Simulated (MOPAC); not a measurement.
**PM7 run of BGeH4F (SMILES F[BH][GeH3])**

What is the vertical ionisation energy of BGeH4F at PM7? 

The results are computed with MOPAC 23.2.5.

9 further runs of the same task are left out: 9 set aside as unsound or not needed.

## (1) The structure to begin with

BGeH4F has 7 atoms, charge 0, and is taken as a singlet. SMILES: `F[BH][GeH3]`. The shape was relaxed beforehand at PM7.

Bond lengths: F1–B2 1.302 Å, B2–Ge3 2.334 Å, B2–H4 1.180 Å, Ge3–H5 1.494 Å, Ge3–H6 1.496 Å, Ge3–H7 1.496 Å. Angles: F1–B2–Ge3 121.6°, F1–B2–H4 127.3°, Ge3–B2–H4 111.1°, B2–Ge3–H5 105.7°, B2–Ge3–H6 105.2°, B2–Ge3–H7 105.3°, H5–Ge3–H6 113.4°, H5–Ge3–H7 113.4°, H6–Ge3–H7 112.9°.

## (2) Vibrational wavenumbers at PM7

Contents of run.mop:

```
PM7 FORCE THERMO(298,398,100) AUX(PRECISION=9) THREADS=1
BFGeH4
F[BH][GeH3]
F     -1.605091 +1    -1.577628 +1     0.564605 +1
B     -0.382706 +1    -1.296979 +1     0.213544 +1
Ge     0.305834 +1     0.898776 +1    -0.175074 +1
H      0.505720 +1    -2.055822 +1     0.048732 +1
H      1.741692 +1     0.807739 +1    -0.576520 +1
H      0.096965 +1     1.612015 +1     1.123318 +1
H     -0.584473 +1     1.403996 +1    -1.266106 +1
```

On the command line:

```bash
mopac run.mop
```

run.out:

```text
MOPAC v23.2.5
PM7 CALCULATION RESULTS
[...]
           Empirical Formula: H4 F B Ge  =     7 atoms
      MOLECULAR POINT GROUP   :   Cs
[...]
 DIPOLE           X         Y         Z       TOTAL
 POINT-CHG.     1.329    -1.201     0.001     1.792
 HYBRID        -0.653     0.428     0.000     0.781
 SUM            0.676    -0.773     0.001     1.027
          GRADIENT NORM =   0.01184
[...]
         ENERGY IS NOT MEANINGFULL. ZERO POINT ENERGY PRINTED
[...]
 FREQUENCY           -84.42         Ge3 -- H 5         +28.7% (-99.9%)      0.0%
[...]
 FREQUENCY           189.38         B 2 -- Ge3         +42.1% (221.5%)     39.5%
[...]
 FREQUENCY          1996.92         Ge3 -- H 7         +50.0% ( 73.7%)     99.6%
[...]
 FREQUENCY          2012.67         Ge3 -- H 5         +64.2% ( 83.3%)     99.9%
[...]
 FREQUENCY          2277.29         Ge3 -- H 5         +36.5% ( 55.3%)    100.0%
[...]
 FREQUENCY          2644.64         B 2 -- H 4         +97.6% (100.0%)     99.9%
[...]
   TEMP. (K)   PARTITION FUNCTION   H.O.F.    ENTHALPY  HEAT CAPACITY ENTROPY
                                   KCAL/MOL   CAL/MOLE    CAL/K/MOL  CAL/K/MOL
 298.00  VIB.     0.9362D+01                  1753.0990    12.2498    10.3277
         ROT.     0.5664D+05                   888.2803     2.9808    24.7296
         INT.     0.5303D+06                  2641.3793    15.2306    35.0573
         TRA.     0.1062D+28                  1480.4672     4.9680    39.9015
         TOT.                      -17.256    4121.8465    20.1986    74.9589
 298.00  VIB.     0.9362D+01                  1753.0990    12.2498    10.3277
         ROT.     0.5664D+05                   888.2803     2.9808    24.7296
[...]
           FORCE CONSTANT IN CARTESIAN COORDINATES (Millidynes/A)
    ATOM   CHEMICAL       X               Y               Z
   NUMBER   SYMBOL  FORCE CONSTANT  FORCE CONSTANT  FORCE CONSTANT
      1       F        6.438411        0.415015        0.109015
      2       B        7.712109        3.480836        0.799569
      3      Ge        2.855518        2.032640        3.158766
      4       H        1.760666        2.467945        0.112884
      5       H        2.409199        0.390299        0.225899
      6       H        0.378098        0.694394        1.876061
      7       H        0.378013        0.694205        1.876335
[...]
 * JOB ENDED NORMALLY *
[...]
```

Run time: 0.1 s. Hardware: 1 thread of Arm Neoverse N1, shared host.

## (3) The doublet cation: a single-point energy at PM7

Contents of calc.mop:

```
DOUBLET UHF DISP 1SCF CHARGE=1 PM7 THREADS=1 AUX(PRECISION=6)
BFGeH4 energy

F     -1.605091 +1    -1.577628 +1     0.564605 +1
B     -0.382706 +1    -1.296979 +1     0.213544 +1
Ge     0.305834 +1     0.898776 +1    -0.175074 +1
H      0.505720 +1    -2.055822 +1     0.048732 +1
H      1.741692 +1     0.807739 +1    -0.576520 +1
H      0.096965 +1     1.612015 +1     1.123318 +1
H     -0.584473 +1     1.403996 +1    -1.266106 +1
```

On the command line:

```bash
mopac calc.mop
```

calc.out:

```text
MOPAC v23.2.5
PM7 CALCULATION RESULTS
[...]
           Empirical Formula: H4 F B Ge  =     7 atoms
      MOLECULAR POINT GROUP   :   Cs
[...]
     SCF FIELD WAS ACHIEVED
[...]
                              SUM =        195.70721 KCAL/MOL = FINAL HEAT OF FORMATION
          TOTAL ENERGY            =       -653.53255 EV
          ELECTRONIC ENERGY       =      -1267.42288 EV
          CORE-CORE REPULSION     =        613.89032 EV
          COSMO AREA              =        109.58 SQUARE ANGSTROMS
          COSMO VOLUME            =         96.44 CUBIC ANGSTROMS
          IONIZATION POTENTIAL    =         14.689196 EV
          ALPHA SOMO LUMO (EV)    =        -14.689 -6.656
          BETA  SOMO LUMO (EV)    =        -16.626 -8.989
          NO. OF ALPHA ELECTRONS  =          9
          NO. OF BETA  ELECTRONS  =          8
          MOLECULAR WEIGHT        =        106.4300         POINT GROUP:  Cs
[...]
                             CARTESIAN COORDINATES
   1    F       -1.605091000    -1.577628000     0.564605000
   2    B       -0.382706000    -1.296979000     0.213544000
   3   Ge        0.305834000     0.898776000    -0.175074000
   4    H        0.505720000    -2.055822000     0.048732000
   5    H        1.741692000     0.807739000    -0.576520000
   6    H        0.096965000     1.612015000     1.123318000
   7    H       -0.584473000     1.403996000    -1.266106000
           Empirical Formula: H4 F B Ge  =     7 atoms
      MOLECULAR POINT GROUP   :   Cs
[...]
              NET ATOMIC CHARGES AND DIPOLE CONTRIBUTIONS
  ATOM NO.   TYPE          CHARGE      No. of ELECS.   s-Pop       p-Pop
    1          F          -0.223862        7.2239     1.94199     5.28187
    2          B           0.697552        2.3024     0.90896     1.39348
    3         Ge           0.162040        3.8380     1.09770     2.74026
    4          H           0.116366        0.8836     0.88363
    5          H           0.078671        0.9213     0.92133
    6          H           0.084576        0.9154     0.91542
    7          H           0.084656        0.9153     0.91534
 DIPOLE           X         Y         Z       TOTAL
 POINT-CHG.     1.905    -2.607    -0.261     3.240
 HYBRID        -0.933     0.282     0.222     1.000
 SUM            0.972    -2.325    -0.039     2.520
[...]
                    (S**2)  =    0.753451
[...]
 * JOB ENDED NORMALLY *
[...]
```

Wall time 0.04 s (1 thread of Arm Neoverse N1, shared host).

## (4) What came out

Level: PM7.

```
                                          quantity                 value
                     run 2, PM7: heat of formation        -17.3 kcal/mol
            run 2, PM7: lowest harmonic wavenumber  84i cm⁻¹ (imaginary)
           run 2, PM7: highest harmonic wavenumber             2645 cm⁻¹
                      doublet cation: total energy          -24.01688 Eh
        doublet cation: HOMO energy (over α and β)             -14.69 eV
        doublet cation: LUMO energy (over α and β)              -8.99 eV
                 doublet cation: dispersion energy          -0.68 kJ/mol
                 doublet cation: heat of formation        195.7 kcal/mol
                              doublet cation: ⟨S²⟩                 0.753
vertical ionisation energy (to the doublet cation)              9.235 eV
```

**Reading.** Removing an electron at fixed nuclei costs 9.23 eV (213 kcal/mol). 1 mode is imaginary (lowest 84i cm⁻¹): a first-order saddle point.
